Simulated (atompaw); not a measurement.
# A PAW (atompaw) potential for Si, from input to tests

Do these settings give a usable potential? It is generated, then checked for scattering, ghosts and hardness.

Method: atompaw 4.2.0.5, PBE, scalar-relativistic.

## 1. Starting point

The settings as typed:

| Property | Result |
| --- | --- |
| element | silicon (Si, Z = 14) |
| type | PAW |
| frozen core | [Ne] |
| valence charge | 4 |
| reference configuration | 3s2 3p2 |
| partial waves | 3s (bound): rc 1.70 bohr; 3s channel at 1.6 Ry: rc 1.75 bohr; 3p (bound): rc 1.45 bohr; 3p channel at 0.05 Ry: rc 1.45 bohr; 3d channel at 0.45 Ry: rc 1.75 bohr |
| local potential | troulliermartins scheme with l = 3 at 0.5 Ry, radius 1.25 bohr |
| core correction | smooth core density matched at 1.00 bohr |
| augmentation charge | sinc compensation charge, radius 1.65 bohr; PAW radius 1.75 bohr; waves and projectors: custom polynom vanderbiltortho |

The outer shells as boxes (Hund's rule for the drawing; the calculation is spin-unpolarised):

```
[Ne] core
3s [↑↓]
3p [↑ ][↑ ][  ]
```

An earlier all-electron run gives the scale for the radii.

All-electron outer shells of the reference configuration (PBE, scalar-relativistic, ld1.x):

```
shell  level (eV)  outermost node (bohr)  outermost maximum (bohr)
   2s     -139.50                   0.15                      0.45
   2p      -95.56                      –                      0.39
   3s      -10.81                   0.72                      1.80
   3p       -4.08                   0.72                      2.17
```

## 2. The generation run

Si.input

```
Si 14
GGA-PBE scalarrelativistic loggrid 1500 logderivrange -3 5 201
3 3 0 0 0 0
3 1 2
0 0 0
c
c
v
c
v
2
1.75 1.65 1.25 1.00
y
1.6
n
y
0.05
n
y
0.45
n
custom polynom vanderbiltortho sinc
3 0.5 troulliermartins
1.70
1.75
1.45
1.45
1.75
PWSCFOUT
UPFDX 0.0125d0 UPFXMIN -7.d0 UPFZMESH 14.d0
END
```

Launch:

```bash
$ atompaw < Si.input > Si.log
```

The output, the file Si (summary file):

```text
 Completed calculations for Si (AE)

 Exchange-correlation type: GGA, Perdew-Burke-Ernzerhof

 Radial integration grid is logarithmic 
 r0 =   5.6515946E-04 h =   7.9122324E-03   n =      1500 rmax =   8.0000000E+01

 Scalar relativistic calculation

 AEatom converged in  30 iterations
   nz     =  14.00
   delta  =       2.219829244324E-17

 All Electron Orbital energies:         
  n  l      occupancy      energy
  1  0      2.0000000E+00 -1.3126400E+02
  2  0      2.0000000E+00 -1.0253096E+01
  3  0      2.0000000E+00 -7.9472925E-01
  2  1      6.0000000E+00 -7.0234712E+00
  3  1      2.0000000E+00 -2.9996295E-01

 Total energy
   Total                    :     -579.67368138932579

 ---
 Completed calculations for Si (SC)

 Exchange-correlation type: GGA, Perdew-Burke-Ernzerhof

 Radial integration grid is logarithmic 
 r0 =   5.6515946E-04 h =   7.9122324E-03   n =      1500 rmax =   8.0000000E+01

 Scalar relativistic calculation

 SCatom converged in   1 iterations
   nz     =  14.00
   delta  =       1.698419930797E-18

 Valence Electron Orbital energies:         
  n  l      occupancy      energy
   3  0      2.0000000E+00 -7.9472925E-01
   3  1      2.0000000E+00 -2.9996295E-01

 Total energy
   Total                    :     -579.67368138938764
   Valence                  :      -46.32758577969085

 PAW parameters: 
       lmax =            2
         rc =    1.7508523367951270     
        irc =         1017
   rc_shape =    1.6564863621033166     
    rc_vloc =    1.2556604757997705     
    rc_core =    1.0060256560840155     
   Vloc: Norm-conserving Troullier-Martins with l= 3;e=   5.0000E-01
   Projector type: polynomial pseudization + Vanderbilt ortho.
   Sinc^2 compensation charge shape zeroed at   1.6565E+00

 Number of basis functions     5
 No.   n  nodes  l      Energy         Cp coeff         Occ
  1    3    2    0   -0.7947292E+00  0.1615329E+03  0.2000000E+01
  2  999    3    0    0.1600000E+01  0.9418417E+01  0.0000000E+00
  3    3    1    1   -0.2999630E+00  0.1682674E+05  0.2000000E+01
  4  999    2    1    0.5000000E-01  0.4732109E+04  0.0000000E+00
  5  999    0    2    0.4500000E+00 -0.2262432E+02  0.0000000E+00

 Eigenvalues of overlap operator (in the basis of projectors):
    1        3.52738847E-02
    2        6.56902402E+00
    3        1.19315030E+03
    4        4.58969536E+03
    5        6.88129080E+05

 Orbital leakage outside PAW augmentation regions
   orb  is_core?  %out_of_sphere
   1 0    T           0.00
   2 0    T           0.08
   3 0    F          65.72
   2 1    T           0.18
   3 1    F          81.20

 Summary of PAW energies
   Total valence energy     :    -46.32758957827288
   Smooth energy            :      1.46888550328192
   One center               :    -47.79647508155480
   Smooth kinetic           :      2.56931339956648
   Vloc energy              :     -0.29808352699348
   Smooth exch-corr         :     -7.02672794477081
   One-center xc            :    -34.27061692253319
```

Wall time 4.3 s (1 thread of Intel Xeon Platinum 8259CL at 2.50GHz, shared host).

All-electron and pseudo partial waves u(r) = r·R(r), from the program's wave files:

```
r (bohr)    3p AE   3p PS
   0.067  -0.0566  0.0004
   0.135  -0.1471  0.0016
   0.202  -0.2156  0.0038
   0.269  -0.2519  0.0076
   0.337  -0.2577  0.0134
   0.404  -0.2391  0.0218
   0.471  -0.2030  0.0332
   0.538  -0.1551  0.0483
   0.606  -0.0990  0.0676
   0.673  -0.0399  0.0910
   0.740   0.0206  0.1186
   0.808   0.0814  0.1507
   0.875   0.1395  0.1857
   0.942   0.1949  0.2236
   1.010   0.2479  0.2639
   1.077   0.2965  0.3044
   1.144   0.3413  0.3446
   1.212   0.3830  0.3841
   1.279   0.4204  0.4207
   1.346   0.4543  0.4543
   1.413   0.4847  0.4847
   1.481   0.5121  0.5121
   1.548   0.5357  0.5357
   1.615   0.5561  0.5561
   1.683   0.5736  0.5736
   1.750   0.5880  0.5880
```

## 3. Scattering by logarithmic derivatives

Taken from the files of the generation run. The phase is arctan(r·u′/u) with u = r·R, unwrapped, with energies in Ry. A pole is an energy at which the radial function vanishes at the test radius. The pseudo phase is shifted by a multiple of π to meet the all-electron one at the reference energy. Levels narrower than the energy grid can be missing from the poles. The last column is the largest difference on the grid between −1 and +1 Ry.

| channel | radius (bohr) | reference (Ry) | poles AE | poles PS | window around the reference with phases within 0.05 rad (Ry) | largest difference near zero (rad) |
| --- | --- | --- | --- | --- | --- | --- |
| s | 1.75 | -0.79 | 3.89 | 3.88 | the whole range | 0.000 |
| p | 1.75 | -0.30 | 4.79 | 4.85 | the whole range | 0.000 |
| d | 1.75 | 0.45 | 4.87 | 1.82 | below 1.8 | 0.004 |

Phases (rad) along the scan:

```
E (Ry)    d AE    d PS    s AE    s PS
 -3.00   1.260   1.266   1.091   1.090
 -2.52   1.237   1.242   1.010   1.010
 -2.04   1.208   1.214   0.889   0.889
 -1.56   1.172   1.177   0.694   0.693
 -1.08   1.124   1.128   0.360   0.360
 -0.60   1.056   1.059  -0.145  -0.145
 -0.12   0.957   0.958  -0.651  -0.651
  0.36   0.796   0.796  -0.985  -0.985
  0.84   0.515   0.518  -1.182  -1.182
  1.32   0.028   0.047  -1.305  -1.305
  1.80  -0.562  -0.748  -1.387  -1.387
  2.28  -0.974  -4.035  -1.447  -1.447
  2.76  -1.206  -4.274  -1.493  -1.493
  3.24  -1.344  -4.414  -1.530  -1.530
  3.72  -1.435  -4.504  -1.561  -1.561
  4.20  -1.501  -4.567  -1.588  -1.589
  4.68  -1.553  -4.613  -1.613  -1.614
```

## 4. Plane-wave convergence, by spherical Bessel functions

A separate test, outside the generator: the pseudo-atom's Hamiltonian at the reference potential is diagonalised in spherical Bessel functions j_l(qr) that vanish at 20 bohr, with q² up to the cutoff.

All-electron valence levels (Ry): 3s -0.7947, 3p -0.3000. The lowest levels of each channel (Ry) by cutoff; the last column sums, over occupied levels, occupation times the distance from the level at 400 Ry. A positive value at high cutoff is not a bound level.

```
cutoff (Ry)       s #1     s #2     p #1     p #2    d #1    f #1  Σ f·Δε (mRy)
          8    -0.8668  -0.0325  -0.3149   0.0234  0.0549  0.1092         174.0
         10    -0.9358  -0.0401  -0.3155   0.0233  0.0548  0.1092         313.3
         12    -7.9064  -0.7598  -0.3158   0.0233  0.0547  0.1092         101.7
         15   -30.2670  -0.7900  -0.3174   0.0231  0.0547  0.1092          44.4
         18   -77.2823  -0.7943  -0.3237   0.0225  0.0546  0.1092          48.2
         21   -95.9914  -0.7945  -0.5843  -0.2212  0.0546  0.1092         158.1
         25  -103.0483  -0.7945  -2.8796  -0.2973  0.0546  0.1092           5.8
         30  -105.1087  -0.7946  -4.2619  -0.2996  0.0546  0.1092           1.0
         35  -105.1777  -0.7947  -4.9648  -0.2999  0.0546  0.1092           0.3
         40  -105.3171  -0.7947  -5.2182  -0.2999  0.0546  0.1092           0.1
        400  -107.9056  -0.7947  -5.5554  -0.3000  0.0546  0.1092           0.0
```

The sum stays within 10 mRy from 25 Ry and within 1 mRy from 30 Ry. The sum leaves out empty levels, which can need more. Ghost test: ghost states, bound below the all-electron valence or empty levels of the same l: s at -1468.1 eV, p at -75.6 eV.

## 5. Summary of results

| quantity | value |
| --- | --- |
| cutoffs for 10 and 1 mRy, occupied levels | 25 Ry and 30 Ry |
| bound ghosts | s at -1468.13 eV, p at -75.59 eV |
| largest phase difference near zero energy, channels read | 0.004 rad |
| lowest eigenvalue of the overlap (Bessel basis) | 0.039 (s) |
| share of valence orbitals outside the PAW sphere | 3s 66 %, 3p 81 % |
| UPF file | written |

**Reading.** It has a bound ghost (s, p), a state that the atom doesn't have, and that rules the file out. It counts as soft on the atom at that tolerance, with 25 Ry needed at the looser tolerance. The slowest occupied level is 3p: taken alone it needs 30 Ry to come within 1 mRy, against 18 Ry for 3s. Near zero energy the phases of the channels with partial waves agree within 0.004 rad. 
